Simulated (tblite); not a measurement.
# Ge2Si2NH10 (SMILES [SiH3][N][SiH2][GeH2][GeH3]) at 3 levels

Aim: a comparison of 3 runs (GFN2-xTB, IPEA1-xTB) of Ge2Si2NH10. The job is set up through a Python script.

The calculation is run with tblite 0.8.0.

3 further runs of the same task are left out: 1 that didn't finish, 2 set aside as unsound or not needed.

### 1 The system as given

Ge2Si2NH10: 15 atoms, total charge 0, spin state doublet. As SMILES, `[SiH3][N][SiH2][GeH2][GeH3]`. The shape comes from GFN2-xTB, which is rough for such elements, and wasn't checked as a minimum. This is one conformer, not always the lowest.

Bond lengths: Si1–N2 1.707 Å, N2–Si3 1.644 Å, Si3–Ge4 2.456 Å, Ge4–Ge5 2.394 Å, Si1–H6 1.470 Å, Si1–H7 1.478 Å, Si1–H8 1.465 Å, Si3–H9 1.472 Å, Si3–H10 1.466 Å, Ge4–H11 1.544 Å, Ge4–H12 1.532 Å, Ge5–H13 1.505 Å, Ge5–H14 1.510 Å, Ge5–H15 1.498 Å. Some angles: Si1–N2–Si3 145.2°, N2–Si3–Ge4 95.9°, Si3–Ge4–Ge5 121.6°, N2–Si1–H6 112.9°, N2–Si1–H7 108.7°, N2–Si1–H8 105.7°, N2–Si3–H9 126.8°, N2–Si3–H10 113.1°, Ge4–Si3–H9 102.1°, Ge4–Si3–H10 104.0°.

### 2 A calculation of the kind “dissociation” at GFN2-xTB (run 1)

Contents of molecule.xyz:

```xyz
15

Si    -1.170260     0.798960     2.231530
N      0.385500     0.843780     1.530930
Si     1.682950    -0.052560     1.064870
Ge     0.586140    -1.101800    -0.865990
Ge    -0.521090     0.202440    -2.540050
H     -1.192010     0.114180     3.531770
H     -2.083560     0.087180     1.313580
H     -1.583200     2.197680     2.370400
H      2.249950    -1.215090     1.767580
H      2.754320     0.752170     0.469450
H      1.626750    -1.998310    -1.570480
H     -0.377320    -2.196640    -0.398330
H      0.427410     1.062920    -3.330740
H     -1.230660    -0.635660    -3.576340
H     -1.554910     1.140750    -1.998180
```

Contents of job.py:

```python
import json
import numpy as np
from tblite.interface import Calculator
from tblite.interface import symbols_to_numbers

symbols = list(map(str, np.loadtxt("molecule.xyz", skiprows=2, usecols=0, dtype=str, ndmin=1)))
numbers = np.array(symbols_to_numbers(symbols))
positions = np.loadtxt("molecule.xyz", skiprows=2, usecols=(1, 2, 3), ndmin=2) / 0.529177210903

def run(atoms, charge, uhf):
    xtb = Calculator("GFN2-xTB", numbers[atoms], positions[atoms], charge=charge, uhf=uhf)
    xtb.set("verbosity", 0)
    xtb.add("spin-polarization", 1.0)
    return xtb.singlepoint()

wfn = run(list(range(len(numbers))), 0, 1)
a, b = [0, 1, 2, 3, 4, 5, 7, 8, 9, 10, 11, 12, 13, 14], [6]  # atoms on either side of the bond
channels = [[0, 0, 0, 1], [1, 1, -1, 0]]  # charge and unpaired electrons of a, then of b
print(f"whole molecule: E = {wfn.get('energy'):.8f} Eh")
print("fragment a:", " ".join(symbols[i] for i in a), "  fragment b:", " ".join(symbols[i] for i in b))
de = []
for qa, na, qb, nb in channels:
    ea, eb = run(a, qa, na).get("energy"), run(b, qb, nb).get("energy")
    de.append(float(ea + eb - wfn.get("energy")))
    print(f"a({qa:+d}, {na}) + b({qb:+d}, {nb}): E(a) = {ea:.6f}, E(b) = {eb:.6f} Eh, snapping energy {de[-1] * 2625.4996:.3f} kJ/mol")
out = {k: np.asarray(wfn.get(k)).tolist() for k in ("energy", "gradient", "charges", "dipole", "orbital-energies", "orbital-occupations")}
out.update(symbols=symbols, positions=(positions * 0.529177210903).tolist(), snap=de)
json.dump(out, open("results.json", "w"))
```

The run is started by

```bash
$ python job.py
```

Output:

```text
whole molecule: E = -15.32784838 Eh
fragment a: Si N Si Ge Ge H H H H H H H H H   fragment b: H
a(+0, 0) + b(+0, 1): E(a) = -14.813287, E(b) = -0.429295 Eh, snapping energy 223.866 kJ/mol
a(+1, 1) + b(-1, 0): E(a) = -14.393618, E(b) = -0.610747 Eh, snapping energy 849.307 kJ/mol
```

Run time: 0.84 s. Hardware: 1 thread of AMD EPYC (Zen 3), shared host; peak memory 0.07 GiB.

### 3 A calculation of the kind “dissociation” at IPEA1-xTB (GBSA cs2) (run 2)

Contents of run.py:

```python
"""IPEA1-xTB bond snapping energies"""
import json
import numpy as np
from tblite.interface import Calculator

symbols = ["Si", "N", "Si", "Ge", "Ge", "H", "H", "H", "H", "H", "H", "H", "H", "H", "H"]
numbers = np.array([14, 7, 14, 32, 32, 1, 1, 1, 1, 1, 1, 1, 1, 1, 1])
positions = np.array([
    [-1.170260, 0.798960, 2.231530],
    [0.385500, 0.843780, 1.530930],
    [1.682950, -0.052560, 1.064870],
    [0.586140, -1.101800, -0.865990],
    [-0.521090, 0.202440, -2.540050],
    [-1.192010, 0.114180, 3.531770],
    [-2.083560, 0.087180, 1.313580],
    [-1.583200, 2.197680, 2.370400],
    [2.249950, -1.215090, 1.767580],
    [2.754320, 0.752170, 0.469450],
    [1.626750, -1.998310, -1.570480],
    [-0.377320, -2.196640, -0.398330],
    [0.427410, 1.062920, -3.330740],
    [-1.230660, -0.635660, -3.576340],
    [-1.554910, 1.140750, -1.998180],
]) / 0.529177210903

def run(atoms, charge, uhf):
    calculator = Calculator("IPEA1-xTB", numbers[atoms], positions[atoms], charge=charge, uhf=uhf)
    calculator.set("verbosity", 0)
    calculator.add("gbsa-solvation", "cs2")
    return calculator.singlepoint()

result = run(list(range(len(numbers))), 0, 1)
a, b = [0, 1, 2, 3, 4, 5, 7, 8, 9, 10, 11, 12, 13, 14], [6]  # atoms on either side of the bond
channels = [[0, 0, 0, 1], [1, 1, -1, 0]]  # charge and unpaired electrons of a, then of b
print(f"whole molecule: E = {result.get('energy'):.8f} Eh")
print("fragment a:", " ".join(symbols[i] for i in a), "  fragment b:", " ".join(symbols[i] for i in b))
de = []
for qa, na, qb, nb in channels:
    ea, eb = run(a, qa, na).get("energy"), run(b, qb, nb).get("energy")
    de.append(float(ea + eb - result.get("energy")))
    print(f"a({qa:+d}, {na}) + b({qb:+d}, {nb}): E(a) = {ea:.6f}, E(b) = {eb:.6f} Eh, snapping energy {de[-1] * 27.211386:.3f} eV")
out = {k: np.asarray(result.get(k)).tolist() for k in ("energy", "gradient", "charges", "dipole", "orbital-energies", "orbital-occupations")}
out.update(symbols=symbols, positions=(positions * 0.529177210903).tolist(), snap=de)
json.dump(out, open("results.json", "w"))
```

The run is started by

```bash
$ python run.py
```

Output:

```text
whole molecule: E = -17.86127653 Eh
fragment a: Si N Si Ge Ge H H H H H H H H H   fragment b: H
a(+0, 0) + b(+0, 1): E(a) = -17.296398, E(b) = -0.383629 Eh, snapping energy 4.932 eV
a(+1, 1) + b(-1, 0): E(a) = -16.843507, E(b) = -0.744939 Eh, snapping energy 7.424 eV
```

Wall time 0.46 s (1 thread of AMD EPYC (Zen 3), shared host); peak memory 0.07 GiB.

### 4 A calculation of the kind “dissociation” at IPEA1-xTB (GBSA dmso) (run 3)

Contents of job.py:

```python
import json
import numpy as np
from tblite.interface import Calculator

symbols = ["Si", "N", "Si", "Ge", "Ge", "H", "H", "H", "H", "H", "H", "H", "H", "H", "H"]
numbers = np.array([14, 7, 14, 32, 32, 1, 1, 1, 1, 1, 1, 1, 1, 1, 1])
positions = np.array([  # bohr
    [-2.211471, 1.509816, 4.216981],
    [0.728489, 1.594513, 2.893038],
    [3.180315, -0.099324, 2.012313],
    [1.107644, -2.082100, -1.636484],
    [-0.984717, 0.382556, -4.799999],
    [-2.252572, 0.215769, 6.674078],
    [-3.937358, 0.164746, 2.482306],
    [-2.991814, 4.153013, 4.479407],
    [4.251789, -2.296187, 3.340242],
    [5.204910, 1.421395, 0.887132],
    [3.074112, -3.776259, -2.967777],
    [-0.713031, -4.151048, -0.752735],
    [0.807688, 2.008628, -6.294186],
    [-2.325610, -1.201223, -6.758303],
    [-2.938354, 2.155705, -3.776013],
])

def run(atoms, charge, uhf):
    tb = Calculator("IPEA1-xTB", numbers[atoms], positions[atoms], charge=charge, uhf=uhf)
    tb.set("verbosity", 0)
    tb.add("spin-polarization", 1.0)
    tb.add("gbsa-solvation", "dmso")
    return tb.singlepoint()

sp = run(list(range(len(numbers))), 0, 1)
a, b = [0, 1, 2, 3, 4, 6, 7, 8, 9, 10, 11, 12, 13, 14], [5]  # atoms on either side of the bond
channels = [[0, 0, 0, 1], [1, 1, -1, 0]]  # charge and unpaired electrons of a, then of b
print(f"whole molecule: E = {sp.get('energy'):.8f} Eh")
print("fragment a:", " ".join(symbols[i] for i in a), "  fragment b:", " ".join(symbols[i] for i in b))
de = []
for qa, na, qb, nb in channels:
    ea, eb = run(a, qa, na).get("energy"), run(b, qb, nb).get("energy")
    de.append(float(ea + eb - sp.get("energy")))
    print(f"a({qa:+d}, {na}) + b({qb:+d}, {nb}): E(a) = {ea:.6f}, E(b) = {eb:.6f} Eh, snapping energy {de[-1] * 27.211386:.3f} eV")
out = {k: np.asarray(sp.get(k)).tolist() for k in ("energy", "gradient", "charges", "dipole", "orbital-energies", "orbital-occupations")}
out.update(symbols=symbols, positions=(positions * 0.529177210903).tolist(), snap=de)
json.dump(out, open("results.json", "w"))
```

The run is started by

```bash
$ python job.py
```

Output:

```text
whole molecule: E = -17.86289759 Eh
fragment a: Si N Si Ge Ge H H H H H H H H H   fragment b: H
a(+0, 0) + b(+0, 1): E(a) = -17.293094, E(b) = -0.419519 Eh, snapping energy 4.089 eV
a(+1, 1) + b(-1, 0): E(a) = -16.867424, E(b) = -0.793539 Eh, snapping energy 5.495 eV
```

Run time: 0.82 s. Hardware: 1 thread of AMD EPYC (Zen 3), shared host; peak memory 0.07 GiB.

### 5 The series

```
run                  level  spin polarization  energy (Eh)  dipole moment (D)  HOMO energy (eV)  LUMO energy (eV)  wall time
  1               GFN2-xTB                  1   -15.327848               1.79             -9.63             -5.58     0.84 s
  2   IPEA1-xTB (GBSA cs2)                  –   -17.861277               3.40            -12.00             -7.51     0.46 s
  3  IPEA1-xTB (GBSA dmso)                  1   -17.862898               3.55            -12.03             -7.50     0.82 s
```

### 6 What came out

| quantity | value |
| --- | --- |
| run 3: total energy | -17.86290 Eh |
| run 3: dipole moment | 3.55 D |
| run 3: HOMO energy (as the program lists it) | -12.03 eV |
| run 3: LUMO energy (as the program lists it) | -7.50 eV |
| run 3: largest force on an atom | 2.125 eV/Å |

In words: The dipole moment (its size) runs from 1.79 D (GFN2-xTB) to 3.55 D (IPEA1-xTB). The two ends differ in method and solvent. Force-field and semi-empirical energies have zeros of their own, so their totals don't compare. All runs together took 2.1 s, the longest 0.84 s.
